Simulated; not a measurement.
# LiGa2F6: what a guessed cell relaxes into, part 3 of 3

The task: take a trial cell of LiGa2F6 to zero force and stress.

DFT PBE, scalar-relativistic, plane waves, PAW. The steps go on from the part before.

## 6. Full relaxation

The end of the coarse run is made exact in the group found at a tolerance of 0.06 Å and reduced to its primitive cell.

The input, input.yaml:

```yaml
crystal:
  lattice:
    - [0.0, 3.5207927399, 3.5207927399]
    - [3.5207927399, 0.0, 3.5207927399]
    - [3.5207927399, 3.5207927399, 0.0]
  atoms:
    - { symbol: Li, position: [0.0, 0.0, 0.0] }
    - { symbol: Ga, position: [0.25, 0.25, 0.25] }
    - { symbol: Ga, position: [0.75, 0.75, 0.75] }
    - { symbol: F, position: [0.7470555666, 0.2529444334, 0.2529444334] }
    - { symbol: F, position: [0.2529444334, 0.7470555666, 0.2529444334] }
    - { symbol: F, position: [0.2529444334, 0.7470555666, 0.7470555666] }
    - { symbol: F, position: [0.7470555666, 0.2529444334, 0.7470555666] }
    - { symbol: F, position: [0.2529444334, 0.2529444334, 0.7470555666] }
    - { symbol: F, position: [0.7470555666, 0.7470555666, 0.2529444334] }
basis:
  ecutwfc: 420
kpoints:
  mp_grid: { grid: [10, 10, 10] }
hamiltonian:
  xc: pbe
scf:
  occupations: { method: gaussian, width: 0.1 }
output:
  forces: true
  stress: true
  eigenvalues: true
relax:
  adjacent_minimum: "off"
  f_tol: 0.01
  max_steps: 80
  cell: { stress_tol: 0.05 }
```

Started as:

```
dft run input.yaml --threads 1 --pin off --max-ram 2048MiB --backend cpu --events-out ev --progress --plain --runs-dir out
```

Standard output:

```text
Warning: RAYON_NUM_THREADS=1 ignored (pool sized by the plan → 1); use --threads N
Engine: dft, aarch64-unknown-linux-gnu
Pseudopotentials: kind: paw
Pseudopotential: Li, paw, valence charge 3, recommended cutoff 420 eV (normal), Li.paw
Pseudopotential: Ga, paw, valence charge 13, recommended cutoff 420 eV (normal), Ga.paw
Pseudopotential: F, paw, valence charge 7, recommended cutoff 420 eV (normal), F.paw
Functional definition: PBE
  parameter kappa = 0.804
  parameter beta = 0.06672455060314922
  exchange = pbe_x(kappa = kappa, mu = beta*pi^2/3)
  correlation = pbe_c(beta = beta)
Crystal: 9 atoms, lattice volume = 87.287 Å³
Basis set: ecut = 420 eV, 1687 PW (Γ), exchange–correlation on 72×72×72 points (8 copies of the dense FFT grid, shifted against one another)
Bands: 45, of which v1, the nominal top of the filled ones, is band 36 counted from 1 (35 counted from 0)
Symmetry: 48 space group operations
Space group: Fm-3m (ITA 225), of the structure as read, at distance tolerance 4.4e-5 Å
k-points: 47 of 1000
Non-local potential: Li, projectors of the file, l = 0: 3, l = 1: 2, l = 2: 1
Non-local potential: Ga, projectors of the file, l = 0: 2, l = 1: 2, l = 2: 3, l = 3: 1
Non-local potential: F, projectors of the file, l = 0: 2, l = 1: 2, l = 2: 1
PAW form: soft (Blöchl's): semilocal exchange-correlation on the pseudo side does not see the compensation charge
PAW one-centre angular grid: Li, 110 points (default); XC on 64 Gauss nodes
PAW one-centre angular grid: Ga, 590 points (default); XC on 64 Gauss nodes
PAW one-centre angular grid: F, 110 points (default); XC on 64 Gauss nodes
Initial density: superposition of atomic densities (neutral atoms: chi_scale 0, normalization atom), corrected by the library's trained network
Initial wavefunctions: pseudopotential atomic-orbital guess
Functional: x = pbe(κ = 0.804, μ = 0.2195149727645171), c = pbe(β = 0.06672455060314922)
SCF iter   1: F=—  HF=-12619.309290 eV  |F-HF|=—  |Δ(HF+E_count)|=         —  Δρ=3.21e-3  dr2=3.69e-3  ethr=1.77e-3  ⟨swp⟩=5.4  Hψ=8630  notcnv=0  defer=56
preconditioner: auto → Kerker (q_TF=auto, 2.636 Å⁻¹)  [metal: Δε(μ)=0.072 eV  Ē_g=17.620 eV  σ=0.100 eV  W_gap=0.35  n_scr=26 (ndim 8)  ℏωp=33.0 eV  f_vac=0.002  D(μ)=1.38/eV (n_scr^D=8)]
SCF iter   2: F=—  HF=-12619.310140 eV  |F-HF|=—  |Δ(HF+E_count)|=   8.50e-4  Δρ=1.66e-3  dr2=1.08e-3  ethr=5.19e-6  ⟨swp⟩=2.9  Hψ=4329  notcnv=0  defer=72
SCF iter   3: F=—  HF=-12619.310767 eV  |F-HF|=—  |Δ(HF+E_count)|=   6.27e-4  Δρ=4.06e-4  dr2=2.25e-4  ethr=1.52e-6  ⟨swp⟩=2.4  Hψ=3781  notcnv=0  defer=72
SCF iter   4: F=—  HF=-12619.310764 eV  |F-HF|=—  |Δ(HF+E_count)|=   2.78e-6  Δρ=2.07e-4  dr2=7.66e-5  ethr=3.17e-7  ⟨swp⟩=2.1  Hψ=2898  notcnv=0  defer=72
SCF iter   5: F=—  HF=-12619.310827 eV  |F-HF|=—  |Δ(HF+E_count)|=   6.25e-5  Δρ=7.72e-5  dr2=1.08e-5  ethr=1.08e-7  ⟨swp⟩=2.0  Hψ=2878  notcnv=0  defer=72
SCF iter   6: F=—  HF=-12619.310826 eV  |F-HF|=—  |Δ(HF+E_count)|=   9.80e-7  Δρ=2.23e-5  dr2=6.47e-7  ethr=1.51e-8  ⟨swp⟩=2.0  Hψ=2899  notcnv=0  defer=72
SCF iter   7: F=-12619.310826 eV  HF=-12619.310826 eV  |F-HF|=8.09e-9  |Δ(HF+E_count)|=   5.95e-9  Δρ=4.58e-6  dr2=2.89e-8  ethr=1.41e-10  ⟨swp⟩=8.8  Hψ=9617  notcnv=0
SCF 1 converged in 7 iterations: F = -12619.310826 eV  dr2 = 2.89e-8
relax step   1: F+E_penalty+E_count = -12619.31082569 eV  Δ(F+E_penalty+E_count) = +0.000e0 eV  max|allowed force component| = 5.345e-3 eV/Å  Δτ_max = 0.0000 Å  P = +0.134 GPa  Ω = 87.287 Å³  (7 SCF iters, dr2 threshold 1.00e-7 eV, accepted)
Crystal: 9 atoms, lattice volume = 87.359 Å³
Initial density: handed on by an earlier stage of this run
Initial wavefunctions: those handed on with the density
iter 1 solved again at ethr=1.12e-8 eV; its pass at ethr=3.10e-3 eV (dr2=7.97e-6 eV) is discarded
SCF iter   1: F=—  HF=-12619.310390 eV  |F-HF|=—  |Δ(HF+E_count)|=         —  Δρ=9.79e-5  dr2=7.08e-6  ethr=1.12e-8  ⟨swp⟩=2.0  Hψ=7523  notcnv=0
preconditioner: auto → Kerker (q_TF=auto, 2.636 Å⁻¹)  [metal: Δε(μ)=0.071 eV  Ē_g=17.626 eV  σ=0.100 eV  W_gap=0.35  n_scr=26 (ndim 8)  ℏωp=33.0 eV  f_vac=0.003  D(μ)=1.39/eV (n_scr^D=8)]
SCF iter   2: F=—  HF=-12619.310448 eV  |F-HF|=—  |Δ(HF+E_count)|=   5.80e-5  Δρ=4.70e-5  dr2=2.47e-6  ethr=9.97e-9  ⟨swp⟩=2.0  Hψ=2914  notcnv=0
SCF iter   3: F=—  HF=-12619.310447 eV  |F-HF|=—  |Δ(HF+E_count)|=   9.77e-7  Δρ=2.21e-5  dr2=7.82e-7  ethr=3.48e-9  ⟨swp⟩=2.0  Hψ=2585  notcnv=0
SCF iter   4: F=—  HF=-12619.310446 eV  |F-HF|=—  |Δ(HF+E_count)|=   3.03e-7  Δρ=1.02e-5  dr2=1.36e-7  ethr=1.10e-9  ⟨swp⟩=2.5  Hψ=3364  notcnv=0
iter 5 did not close the SCF: its close was put off for the readings that it lacked (scf_convergence_deferred on its scf_iter line)
SCF iter   5: F=-12619.310446 eV  HF=-12619.310446 eV  |F-HF|=2.67e-9  |Δ(HF+E_count)|=   1.25e-8  Δρ=2.93e-6  dr2=1.22e-8  ethr=1.92e-10  ⟨swp⟩=2.5  Hψ=3439  notcnv=0
SCF iter   6: F=-12619.310446 eV  HF=-12619.310446 eV  |F-HF|=5.09e-11  |Δ(HF+E_count)|=  4.47e-10  Δρ=1.10e-6  dr2=1.62e-9  ethr=1.72e-11  ⟨swp⟩=2.0  Hψ=6327  notcnv=0
SCF 2 converged in 6 iterations: F = -12619.310446 eV  dr2 = 1.62e-9
relax step   2: F+E_penalty+E_count = -12619.31044628 eV  Δ(F+E_penalty+E_count) = +3.794e-4 eV  max|allowed force component| = 6.019e-3 eV/Å  Δτ_max = 0.0001 Å  P = +0.044 GPa  Ω = 87.359 Å³  energy of the carried Pulay correction = -4.152e-4 eV  (6 SCF iters, dr2 threshold 4.48e-8 eV, accepted)
Initial wavefunctions: pseudopotential atomic-orbital guess (no wavefunctions were taken with the density)
iter 1 solved again at ethr=9.37e-9 eV; its pass at ethr=3.10e-3 eV (dr2=6.65e-6 eV) is discarded
SCF iter   1: F=—  HF=-12619.310894 eV  |F-HF|=—  |Δ(HF+E_count)|=         —  Δρ=1.32e-5  dr2=2.45e-8  ethr=9.37e-9  ⟨swp⟩=3.4  Hψ=13823  notcnv=0
preconditioner: auto → Kerker (q_TF=auto, 2.636 Å⁻¹)  [metal: Δε(μ)=0.071 eV  Ē_g=17.627 eV  σ=0.100 eV  W_gap=0.35  n_scr=26 (ndim 8)  ℏωp=33.0 eV  f_vac=0.003  D(μ)=1.39/eV (n_scr^D=8)]
SCF iter   2: F=—  HF=-12619.310954 eV  |F-HF|=—  |Δ(HF+E_count)|=   6.02e-5  Δρ=6.14e-6  dr2=5.30e-9  ethr=3.46e-11  ⟨swp⟩=2.3  Hψ=3826  notcnv=0
SCF iter   3: F=—  HF=-12619.310954 eV  |F-HF|=—  |Δ(HF+E_count)|=   5.00e-9  Δρ=1.54e-6  dr2=8.28e-10  ethr=7.47e-12  ⟨swp⟩=2.0  Hψ=3781  notcnv=0
SCF iter   4: F=—  HF=-12619.310954 eV  |F-HF|=—  |Δ(HF+E_count)|=  3.17e-10  Δρ=3.53e-7  dr2=1.73e-10  ethr=1.17e-12  ⟨swp⟩=2.0  Hψ=2918  notcnv=0
iter 5 did not close the SCF: its close was put off for the readings that it lacked (scf_convergence_deferred on its scf_iter line)
SCF iter   5: F=-12619.310954 eV  HF=-12619.310954 eV  |F-HF|=2.36e-11  |Δ(HF+E_count)|=  5.46e-12  Δρ=1.98e-7  dr2=6.13e-11  ethr=1.00e-12  ⟨swp⟩=2.0  Hψ=2505  notcnv=0
SCF iter   6: F=-12619.310954 eV  HF=-12619.310954 eV  |F-HF|=7.28e-12  |Δ(HF+E_count)|=  5.46e-12  Δρ=9.96e-8  dr2=2.03e-11  ethr=1.00e-12  ⟨swp⟩=3.8  Hψ=7025  notcnv=0
SCF 3 converged in 6 iterations: F = -12619.310954 eV  dr2 = 2.03e-11
relax step   3: F+E_penalty+E_count = -12619.31095378 eV  Δ(F+E_penalty+E_count) = -5.075e-4 eV  max|allowed force component| = 6.016e-3 eV/Å  Δτ_max = 0.0000 Å  P = +0.055 GPa  Ω = 87.359 Å³  stress off target by 5.48e-2 GPa  SCF on the basis re-selected at this cell (its energy is not comparable with the rows above)  (6 SCF iters)
basis re-selected at this cell: Δ(F+E_penalty+E_count) = -5.075e-4 eV, ΔP = +0.010 GPa vs the last step (what re-selecting the basis moved, of the pressure what is left beyond the Pulay correction that the steps carried, after the strain that the cell walked since its last selection, with what the two solves' SCF thresholds leave and, on support functions, any second-order correction that the steps lacked; it is no measure of the basis error at this ecutwfc). This SCF's stress stands 5.48e-2 GPa from its target on what of the cell is left free (relax.cell.stress_tol is 5.00e-2 GPa) and its largest allowed force component is 6.02e-3 eV/Å (relax.f_tol is 1.00e-2 eV/Å): not within both, so this SCF does not close the relaxation
Crystal: 9 atoms, lattice volume = 87.398 Å³
iter 1 solved again at ethr=4.62e-9 eV; its pass at ethr=3.10e-3 eV (dr2=3.28e-6 eV) is discarded
SCF iter   1: F=—  HF=-12619.310679 eV  |F-HF|=—  |Δ(HF+E_count)|=         —  Δρ=1.03e-4  dr2=2.81e-6  ethr=4.62e-9  ⟨swp⟩=2.0  Hψ=7471  notcnv=0
preconditioner: auto → Kerker (q_TF=auto, 2.635 Å⁻¹)  [metal: Δε(μ)=0.072 eV  Ē_g=17.622 eV  σ=0.100 eV  W_gap=0.35  n_scr=26 (ndim 8)  ℏωp=33.0 eV  f_vac=0.003  D(μ)=1.39/eV (n_scr^D=8)]
SCF iter   2: F=—  HF=-12619.310738 eV  |F-HF|=—  |Δ(HF+E_count)|=   5.88e-5  Δρ=4.86e-5  dr2=6.78e-7  ethr=3.96e-9  ⟨swp⟩=2.1  Hψ=2994  notcnv=0
SCF iter   3: F=—  HF=-12619.310738 eV  |F-HF|=—  |Δ(HF+E_count)|=   1.93e-7  Δρ=1.25e-5  dr2=1.09e-7  ethr=9.55e-10  ⟨swp⟩=2.7  Hψ=4028  notcnv=0
SCF iter   4: F=—  HF=-12619.310738 eV  |F-HF|=—  |Δ(HF+E_count)|=   4.35e-8  Δρ=4.88e-6  dr2=1.69e-8  ethr=1.54e-10  ⟨swp⟩=2.0  Hψ=2901  notcnv=0
iter 5 did not close the SCF: its close was put off for the readings that it lacked (scf_convergence_deferred on its scf_iter line)
SCF iter   5: F=-12619.310738 eV  HF=-12619.310738 eV  |F-HF|=1.98e-10  |Δ(HF+E_count)|=   1.97e-9  Δρ=1.46e-6  dr2=1.50e-9  ethr=2.38e-11  ⟨swp⟩=2.0  Hψ=3280  notcnv=0
SCF iter   6: F=-12619.310738 eV  HF=-12619.310738 eV  |F-HF|=1.27e-11  |Δ(HF+E_count)|=  4.02e-10  Δρ=3.18e-7  dr2=1.26e-10  ethr=2.11e-12  ⟨swp⟩=1.9  Hψ=6202  notcnv=0
SCF 4 converged in 6 iterations: F = -12619.310738 eV  dr2 = 1.26e-10
relax step   4: F+E_penalty+E_count = -12619.31073764 eV  Δ(F+E_penalty+E_count) = +2.161e-4 eV  max|allowed force component| = 3.032e-3 eV/Å  Δτ_max = 0.0004 Å  P = -0.002 GPa  Ω = 87.398 Å³  energy of the carried Pulay correction = -2.262e-4 eV  (6 SCF iters, dr2 threshold 7.50e-9 eV, accepted)
iter 1 solved again at ethr=9.84e-9 eV; its pass at ethr=3.10e-3 eV (dr2=6.99e-6 eV) is discarded
SCF iter   1: F=—  HF=-12619.310837 eV  |F-HF|=—  |Δ(HF+E_count)|=         —  Δρ=4.52e-6  dr2=3.12e-9  ethr=9.84e-9  ⟨swp⟩=3.4  Hψ=13810  notcnv=0
preconditioner: auto → Kerker (q_TF=auto, 2.635 Å⁻¹)  [metal: Δε(μ)=0.072 eV  Ē_g=17.623 eV  σ=0.100 eV  W_gap=0.35  n_scr=26 (ndim 8)  ℏωp=33.0 eV  f_vac=0.003  D(μ)=1.39/eV (n_scr^D=8)]
SCF iter   2: F=—  HF=-12619.310895 eV  |F-HF|=—  |Δ(HF+E_count)|=   5.82e-5  Δρ=2.11e-6  dr2=6.10e-10  ethr=4.40e-12  ⟨swp⟩=3.0  Hψ=4944  notcnv=0
SCF iter   3: F=—  HF=-12619.310895 eV  |F-HF|=—  |Δ(HF+E_count)|=  6.26e-10  Δρ=1.06e-6  dr2=2.15e-10  ethr=1.00e-12  ⟨swp⟩=2.9  Hψ=3605  notcnv=0
iter 4 did not close the SCF: its close was put off for the readings that it lacked (scf_convergence_deferred on its scf_iter line)
SCF iter   4: F=-12619.310895 eV  HF=-12619.310895 eV  |F-HF|=3.64e-12  |Δ(HF+E_count)|=  2.62e-10  Δρ=1.36e-7  dr2=1.48e-11  ethr=1.00e-12  ⟨swp⟩=2.0  Hψ=2162  notcnv=0
iter 5 did not close the SCF: its close was put off for the readings that it lacked (scf_convergence_deferred on its scf_iter line)
SCF iter   5: F=-12619.310895 eV  HF=-12619.310895 eV  |F-HF|=0.00e0  |Δ(HF+E_count)|=  3.64e-12  Δρ=4.92e-8  dr2=3.24e-12  ethr=1.00e-12  ⟨swp⟩=1.0  Hψ=2115  notcnv=0
iter 6 did not close the SCF: its close was put off for the readings that it lacked (scf_convergence_deferred on its scf_iter line)
SCF iter   6: F=-12619.310895 eV  HF=-12619.310895 eV  |F-HF|=7.28e-12  |Δ(HF+E_count)|=  3.64e-12  Δρ=2.86e-8  dr2=1.15e-12  ethr=1.00e-12  ⟨swp⟩=1.0  Hψ=2115  notcnv=0
iter 7 did not close the SCF: its close was put off for the readings that it lacked (scf_convergence_deferred on its scf_iter line)
SCF iter   7: F=-12619.310895 eV  HF=-12619.310895 eV  |F-HF|=1.82e-12  |Δ(HF+E_count)|=  5.46e-12  Δρ=9.30e-9  dr2=4.80e-14  ethr=1.00e-12  ⟨swp⟩=1.0  Hψ=2115  notcnv=0
SCF iter   8: F=-12619.310895 eV  HF=-12619.310895 eV  |F-HF|=0.00e0  |Δ(HF+E_count)|=  3.64e-12  Δρ=2.12e-9  dr2=2.26e-15  ethr=1.00e-12  ⟨swp⟩=2.0  Hψ=4724  notcnv=0
SCF 5 converged in 8 iterations: F = -12619.310895 eV  dr2 = 2.26e-15
relax step   5: F+E_penalty+E_count = -12619.31089482 eV  Δ(F+E_penalty+E_count) = -1.572e-4 eV  max|allowed force component| = 3.036e-3 eV/Å  Δτ_max = 0.0000 Å  P = +0.001 GPa  Ω = 87.398 Å³  stress off target by 5.47e-4 GPa  SCF on the basis re-selected at this cell (its energy is not comparable with the rows above)  (8 SCF iters)
basis re-selected at this cell: Δ(F+E_penalty+E_count) = -1.572e-4 eV, ΔP = +0.002 GPa vs the last step (what re-selecting the basis moved, of the pressure what is left beyond the Pulay correction that the steps carried, after the strain that the cell walked since its last selection, with what the two solves' SCF thresholds leave and, on support functions, any second-order correction that the steps lacked; it is no measure of the basis error at this ecutwfc). This SCF's stress stands 5.47e-4 GPa from its target on what of the cell is left free (relax.cell.stress_tol is 5.00e-2 GPa) and its largest allowed force component is 3.04e-3 eV/Å (relax.f_tol is 1.00e-2 eV/Å): within both
SCF converged after 8 iterations
Free energy (F): -12619.310895 eV
Harris-Foulkes:  -12619.310895 eV  (|F-HF|=0.00e0)
Internal energy: -12619.303966 eV  (E = F + TS)
E sigma→0 (E₀):  -12619.307430 eV
Entropy (-TS):   -0.006929 eV (-0.770 meV/atom)
Fermi energy:    6.308308 eV
--- Per-component energies (eV) ---
  E_band       = -316.632825
  E_kinetic    = 1486.653683
  E_local      = -6258.922780  (includes V_loc(G=0)·N_el)
  E_nonlocal   = 1269.721413
  E_hartree    = 2589.570755
  E_xc         = -620.531854
  E_vxc        = -734.653379  (∫ρ·V_xc dr)
  E_paw        = -5216.786008  (= ΣΔE_a)
  E_vpaw       = -1258.585208  (= ΣTr[D̂ρ^β])
  E_aug_tail   = 0.011937  (compensation charges beyond the density's cutoff)
  E_ewald      = -5869.021112
  E_smearing   = -0.006929  (= −TS)
  E_closure    = 0.000000  (closes the sum)
  Σ components = -12619.310895   (vs F -12619.310895, Δ=0.00e0)
--- Forces (eV/Å), atoms counted from 1 ---
  atom   1  Li     0.00000000     0.00000000     0.00000000
  atom   2  Ga     0.00000000     0.00000000     0.00000000
  atom   3  Ga    -0.00000000    -0.00000000     0.00000000
  atom   4  F     -0.00303647     0.00000000     0.00000000
  atom   5  F      0.00000000    -0.00303647     0.00000000
  atom   6  F      0.00303647    -0.00000000    -0.00000000
  atom   7  F     -0.00000000     0.00303647    -0.00000000
  atom   8  F      0.00000000     0.00000000    -0.00303647
  atom   9  F     -0.00000000     0.00000000     0.00303647
  max |Σ_I F_I| component: 2.60e-18 eV/Å
--- Stress (GPa, compression-positive) ---
        0.000547      -0.000000      -0.000000
       -0.000000       0.000547      -0.000000
       -0.000000      -0.000000       0.000547
  P = ⅓ Tr σ = 0.0005 GPa (0.005 kbar)
--- Band table (eV; the first three rows and the last of 47) ---
  k-point 0: bands = ["-35.1907", "-16.4404", "-15.3660", "-15.3660", "-15.3660", "-14.8392", "-14.8392", "-8.5747", "-8.5747", "-8.5517", "-8.5517", "-8.5517", "-8.5345", "-8.5345", "-8.5159", "-8.5159", "-8.5159", "0.4564", "0.4564", "0.4564", "1.1262", "1.1262", "1.1262", "1.2315", "3.2641", "3.6455", "3.6455", "3.6455", "4.4331", "4.6743", "4.6743", "4.6743", "4.7140", "4.7140", "4.7140", "5.0208", "5.0208", "14.3597", "14.3597", "14.3597", "15.7570", "15.7570", "15.7570", "18.0336", "18.0336"]
  k-point 1: bands = ["-35.1907", "-16.4157", "-15.3929", "-15.3540", "-15.3540", "-14.8529", "-14.8529", "-8.5754", "-8.5754", "-8.5536", "-8.5531", "-8.5531", "-8.5373", "-8.5373", "-8.5200", "-8.5188", "-8.5188", "0.3788", "0.5190", "0.5190", "0.9703", "1.1867", "1.1867", "1.2977", "3.3065", "3.6002", "3.6002", "3.6689", "4.6205", "4.6205", "4.6464", "4.6515", "4.7061", "4.7061", "4.8378", "4.9822", "4.9822", "14.1123", "14.3058", "14.3058", "15.4538", "15.4667", "15.4667", "18.4490", "18.4490"]
  k-point 2: bands = ["-35.1907", "-16.3438", "-15.4703", "-15.3188", "-15.3188", "-14.8921", "-14.8921", "-8.5784", "-8.5784", "-8.5582", "-8.5549", "-8.5549", "-8.5463", "-8.5463", "-8.5310", "-8.5250", "-8.5250", "0.2051", "0.6661", "0.7004", "0.7004", "1.3530", "1.3530", "1.4438", "3.2872", "3.4673", "3.4673", "3.7374", "4.4300", "4.4300", "4.5683", "4.6941", "4.6941", "4.9156", "4.9156", "5.2191", "5.2467", "13.4968", "14.1764", "14.1764", "14.6693", "14.9387", "14.9387", "19.3502", "19.3502"]
  k-point 46: bands = ["-35.1905", "-15.8062", "-15.6438", "-15.4595", "-15.4329", "-15.0402", "-14.9078", "-8.6132", "-8.6050", "-8.5855", "-8.5842", "-8.5715", "-8.5634", "-8.5615", "-8.5436", "-8.5430", "-8.5422", "-0.3779", "-0.1741", "1.9277", "2.2428", "2.2488", "2.3736", "2.3827", "2.6036", "2.8368", "2.9379", "3.0396", "3.3174", "3.9749", "4.0079", "4.2619", "4.3639", "4.6448", "4.8248", "7.4018", "7.4393", "11.3309", "11.9590", "13.2015", "13.7784", "13.9415", "14.2594", "20.9832", "21.7503"]
--- Relaxed structure (3 steps of the walk, 3 accepted, 2 SCFs on fresh bases) ---
  F+E_penalty+E_count = -12619.31089482 eV   max|allowed force component| = 3.036e-3 eV/Å   (the final SCF, on the basis selected at the relaxed cell)
  cell:  # Å, volume = 87.3979 Å³
    - [-1.15193225157747e-35, 3.5222777925163635, 3.5222777925163635]
    - [3.5222777925163635, -1.0825177595277694e-34, 3.5222777925163635]
    - [3.5222777925163635, 3.5222777925163635, -1.0389782035826166e-34]
  atoms:
    - { symbol: Li, position: [2.138490479159894e-22, -2.1384904791599126e-22, 2.1384904791599455e-22] }
    - { symbol: Ga, position: [0.25, 0.25, 0.25] }
    - { symbol: Ga, position: [0.7500000000000001, 0.7500000000000001, 0.7500000000000001] }
    - { symbol: F, position: [0.7470154161218663, 0.2529845838781337, 0.2529845838781337] }
    - { symbol: F, position: [0.2529845838781337, 0.7470154161218663, 0.2529845838781337] }
    - { symbol: F, position: [0.2529845838781337, 0.7470154161218663, 0.7470154161218663] }
    - { symbol: F, position: [0.7470154161218663, 0.2529845838781337, 0.7470154161218663] }
    - { symbol: F, position: [0.2529845838781337, 0.2529845838781337, 0.7470154161218663] }
    - { symbol: F, position: [0.7470154161218663, 0.7470154161218663, 0.2529845838781337] }
```

Run time: 1.7 min. Hardware: 1 thread of Arm Neoverse N1, shared host; peak memory 0.46 GiB.

The steps of the relaxation:

| step | energy from step 1 (eV/cell) | largest force component (eV/Å) | pressure (GPa) | volume (Å³) |
| --- | --- | --- | --- | --- |
| 1 | 0.0000 | 0.0053 | 0.13 | 87.29 |
| 2 | 0.0004 | 0.0060 | 0.04 | 87.36 |
| 3 | -0.0001 | 0.0060 | 0.05 | 87.36 |
| 4 | 0.0001 | 0.0030 | 0.00 | 87.40 |
| 5 | -0.0001 | 0.0030 | 0.00 | 87.40 |

Step 1 is the start. Steps 3, 5 each repeat the geometry before them on a plane-wave basis chosen anew, so the energy can jump there without any move.

Lengths and angles in the start's conventional setting:

|  | before | after | change |
| --- | --- | --- | --- |
| a (Å) | 7.042 | 7.045 | 0.0 % |
| b (Å) | 7.042 | 7.045 | 0.0 % |
| c (Å) | 7.042 | 7.045 | 0.0 % |
| volume (Å³/atom) | 9.70 | 9.71 | +0.1 % |
| shortest distance (Å) | 1.781 | 1.782 | +0.1 % |
| space group (0.01 Å) | Fm-3m | Fm-3m | same |

The run keeps the 48 symmetry operations of the start, so it could not have lowered the symmetry.

## 7. Results

The summary covers parts 1 to 3. Changes of volume or cell count from the first structure of part 1.

| quantity | value |
| --- | --- |
| symmetry at the end (tolerance 0.05 Å) | space group Fm-3m (No. 225) |
| conventional cell | a = 7.045 Å, b = 7.045 Å, c = 7.045 Å, α = 90.00°, β = 90.00°, γ = 90.00° |
| volume | 9.71 Å³/atom |
| energy over the elements (uncorrected; H, N, O, F and Cl as molecules) | -1.67 eV/atom |
| gap on the mesh | none (metal) |

**Reading.** The space group Fm-3m (No. 225) is kept, and the volume per atom shrinks by 23.1 % from the first guess. A negative formation energy is needed for stability but isn't enough; other structures and compounds were not set against it here. No finished test with a distortion of lower symmetry is shown, so the end may be a saddle point. A spin-polarised run here lost its starting moments, which speaks against magnetism, though one start doesn't rule it out. Other magnetic orders were not searched.
